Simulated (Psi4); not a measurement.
# HF/def2-SVP (core potential) run of HfH4O4 (SMILES O[Hf](O)(O)O)

What is the vertical singlet–triplet gap of HfH4O4 at HF/def2-SVP (core potential)? 

Program for the calculation: Psi4 1.11.

10 further runs of the same task are left out: 8 that didn't finish, 2 set aside as unsound or not needed.

## 1. The structure to begin with

HfH4O4 has 9 atoms, charge 0, and is taken as a singlet. SMILES: `O[Hf](O)(O)O`. Geometry: relaxed at PBE0-D4/def2-TZVP. This is one conformer, not always the lowest.

Bond lengths: O1–Hf2 1.935 Å, Hf2–O3 1.935 Å, Hf2–O4 1.935 Å, Hf2–O5 1.935 Å, O1–H6 0.951 Å, O3–H7 0.951 Å, O4–H8 0.951 Å, O5–H9 0.951 Å. Angles: O1–Hf2–O3 109.7°, O1–Hf2–O4 109.3°, O1–Hf2–O5 109.3°, O3–Hf2–O4 109.3°, O3–Hf2–O5 109.3°, O4–Hf2–O5 109.7°, Hf2–O1–H6 155.7°, Hf2–O3–H7 155.6°, Hf2–O4–H8 155.7°, Hf2–O5–H9 155.6°.

## 2. A single-point energy at HF/def2-SVP (core potential)

Contents of input.dat:

```
memory 2.2 GB

molecule geom {
  0 1
  O
  Hf 1 r2
  O 2 r3 1 a3
  O 2 r4 1 a4 3 d4
  O 2 r5 1 a5 4 d5
  H 1 r6 2 a6 3 d6
  H 3 r7 2 a7 1 d7
  H 4 r8 2 a8 1 d8
  H 5 r9 2 a9 1 d9

  r2 = 1.934836
  r3 = 1.934844
  a3 = 109.72882
  r4 = 1.934846
  a4 = 109.34389
  d4 = 119.92069
  r5 = 1.934852
  a5 = 109.34144
  d5 = 120.15769
  r6 = 0.950876
  a6 = 155.65261
  d6 = -99.00518
  r7 = 0.950883
  a7 = 155.64124
  d7 = -99.07291
  r8 = 0.95088
  a8 = 155.65326
  d8 = -141.01142
  r9 = 0.950879
  a9 = 155.63379
  d9 = -20.81999
  symmetry c1
}

set reference rhf
set puream true
set e_convergence 1e-09
set d_convergence 1e-08
set scf_type pk

e, wfn = energy('scf/def2-SVP', return_wfn=True)
oeprop(wfn, 'MAYER_INDICES', 'DIPOLE', 'WIBERG_LOWDIN_INDICES', title='SCF')
```

Started as:

```
psi4 -n 1 input.dat output.dat
```

output.dat:

```text
[...]
    !!!  WARNING: ECP capability is in beta. Please check occupations closely.  !!!
[...]
  Running in c1 symmetry.
[...]
  Nuclear repulsion =  209.799067473132112
[...]
  Multiplicity = 1
[...]
  Nalpha       = 24
  Nbeta        = 24
[...]
    Number of basis functions: 108
[...]
   @RHF iter   1:  -348.91091033021661   -1.70539e+00   8.89137e-03 ADIIS/DIIS
[...]
   @RHF iter  11:  -349.28283356295373   -1.17097e-11   5.49668e-09 DIIS
[...]
    Orbital Energies [Eh]
    ---------------------
    Doubly Occupied:
       1A    -20.521006     2A    -20.520940     3A    -20.520937
       4A    -20.520934     5A     -2.910150     6A     -1.604762
       7A     -1.604759     8A     -1.604456     9A     -1.265939
      10A     -1.239599    11A     -1.239094    12A     -1.239089
      13A     -0.679092    14A     -0.659371    15A     -0.659366
      16A     -0.659181    17A     -0.519355    18A     -0.517003
      19A     -0.492073    20A     -0.492067    21A     -0.490622
      22A     -0.473786    23A     -0.468854    24A     -0.468851
[...]
  @RHF Final Energy:  -349.28283356295373
   => Energetics <=
    Nuclear Repulsion Energy =            209.7990674731321121
    One-Electron Energy =                -915.4212320575757076
    Two-Electron Energy =                 356.3393310214898406
    Total Energy =                       -349.2828335629537264
[...]
 Multipole Moments:
 ------------------------------------------------------------------------------------
     Multipole            Electronic (a.u.)      Nuclear  (a.u.)        Total (a.u.)
 ------------------------------------------------------------------------------------
 L = 1.  Multiply by 2.5417464519 to convert [e a0] to [Debye]
 Dipole X            :          0.0002899           -0.0003780           -0.0000881
 Dipole Y            :          0.0001704           -0.0005161           -0.0003457
 Dipole Z            :          0.0000377           -0.0003335           -0.0002958
 Magnitude           :                                                    0.0004634
[...]
```

Wall time 3.6 s (1 thread of Intel Xeon 6975P-C (Granite Rapids), shared host); peak memory 0.45 GiB.

## 3. The triplet: energy and gradient at UHF/def2-SVP (core potential)

Contents of job.dat:

```
memory 2.2 GB

molecule {
  0 3
  O
  Hf 1 r2
  O 2 r3 1 a3
  O 2 r4 1 a4 3 d4
  O 2 r5 1 a5 4 d5
  H 1 r6 2 a6 3 d6
  H 3 r7 2 a7 1 d7
  H 4 r8 2 a8 1 d8
  H 5 r9 2 a9 1 d9

  r2 = 1.934836
  r3 = 1.934844
  a3 = 109.72882
  r4 = 1.934846
  a4 = 109.34389
  d4 = 119.92069
  r5 = 1.934852
  a5 = 109.34144
  d5 = 120.15769
  r6 = 0.950876
  a6 = 155.65261
  d6 = -99.00518
  r7 = 0.950883
  a7 = 155.64124
  d7 = -99.07291
  r8 = 0.95088
  a8 = 155.65326
  d8 = -141.01142
  r9 = 0.950879
  a9 = 155.63379
  d9 = -20.81999
  symmetry c1
  no_reorient
  no_com
}

set basis def2-SVP
set reference uhf
set puream true
set e_convergence 1e-09
set d_convergence 1e-08
set scf_type pk
set maxiter 100

e_tot, wfn = gradient("hf", return_wfn=True)
oeprop(wfn, "DIPOLE", "WIBERG_LOWDIN_INDICES", "MULLIKEN_CHARGES")
```

Started as:

```
psi4 job.dat job.out -n 1
```

job.out, cut to the lines that bear on the results:

```text
[...]
    !!!  WARNING: ECP capability is in beta. Please check occupations closely.  !!!
[...]
  Running in c1 symmetry.
[...]
  Nuclear repulsion =  209.799067473132112
[...]
  Multiplicity = 3
[...]
  Nalpha       = 25
  Nbeta        = 23
[...]
    Number of basis functions: 108
[...]
   @UHF iter   1:  -348.64744107064791   -1.48563e+00   7.61313e-03 ADIIS/DIIS
[...]
   @UHF iter  37:  -349.03021121925065   -3.29692e-11   8.63935e-09 DIIS
[...]
   @S^2 Observed:                2.005206349E+00
[...]
  @UHF Final Energy:  -349.03021121925065
   => Energetics <=
    Nuclear Repulsion Energy =            209.7990674731321121
    One-Electron Energy =                -912.1942992142082858
    Two-Electron Energy =                 353.3650205218254996
    Total Energy =                       -349.0302112192506456
  UHF NO Occupations:
  HONO-2 :   23  A 1.9981719
  HONO-1 :   24  A 1.0000000
[...]
  -Total Gradient:
     Atom            X                  Y                   Z
    ------   -----------------  -----------------  -----------------
       1       -0.008378724808    -0.002839389532     0.003710078100
       2        0.103487775139     0.063892516188     0.038984517246
       3        0.007852558578     0.001966416637    -0.000944257554
       4       -0.049861379210    -0.047644089195    -0.002361840261
       5        0.000469891407    -0.006849464518     0.004839133893
       6        0.006911945803     0.001634448501    -0.009992088163
       7       -0.007260131818    -0.009255056603     0.003968699502
       8       -0.044891344918    -0.008908870335    -0.036205752490
       9       -0.008330590173     0.008003488859    -0.001998490274
[...]
 Multipole Moments:
 ------------------------------------------------------------------------------------
[...]
  Mulliken Charges: (a.u.)
   Center  Symbol    Alpha    Beta     Spin     Total
       1     O     4.31561  4.31828 -0.00268 -0.63389
       2    HF     5.83823  5.05956  0.77867  1.10221
       3     O     4.30974  4.31468 -0.00494 -0.62441
       4     O     4.47099  3.49956  0.97143  0.02946
       5     O     4.31691  4.30727  0.00964 -0.62418
       6     H     0.38266  0.38360 -0.00094  0.23373
       7     H     0.38592  0.38420  0.00171  0.22988
       8     H     0.59525  0.34932  0.24594  0.05543
       9     H     0.38470  0.38353  0.00117  0.23177
   Total alpha = 25.00000, Total beta = 23.00000, Total charge =  0.00000
[...]
```

Run time: 13 s. Hardware: 1 thread of Intel Xeon 6975P-C (Granite Rapids), shared host; peak memory 0.45 GiB.

## 4. Outcome

At HF/def2-SVP (core potential):

| quantity | value |
| --- | --- |
| singlet: total energy | -349.28283 Eh |
| singlet: dipole moment | 0.00 D |
| singlet: HOMO energy | -12.76 eV |
| singlet: LUMO energy | 2.47 eV |
| singlet: HOMO–LUMO gap | 15.23 eV |
| triplet: total energy | -349.03021 Eh |
| triplet: dipole moment | 2.41 D |
| triplet: HOMO energy (highest over α and β) | -3.35 eV |
| triplet: LUMO energy (lowest over α and β) | -1.53 eV |
| triplet: ⟨S²⟩ | 2.005 |
| triplet: largest force on an atom | 6.567 eV/Å |
| vertical energy of the triplet above the singlet | 6.874 eV |

In words: At this shape the triplet lies 6.87 eV (663 kJ/mol) above the singlet. Mulliken charges (triplet) run from -0.63 on O1 to +1.10 on Hf2; they depend strongly on the basis.
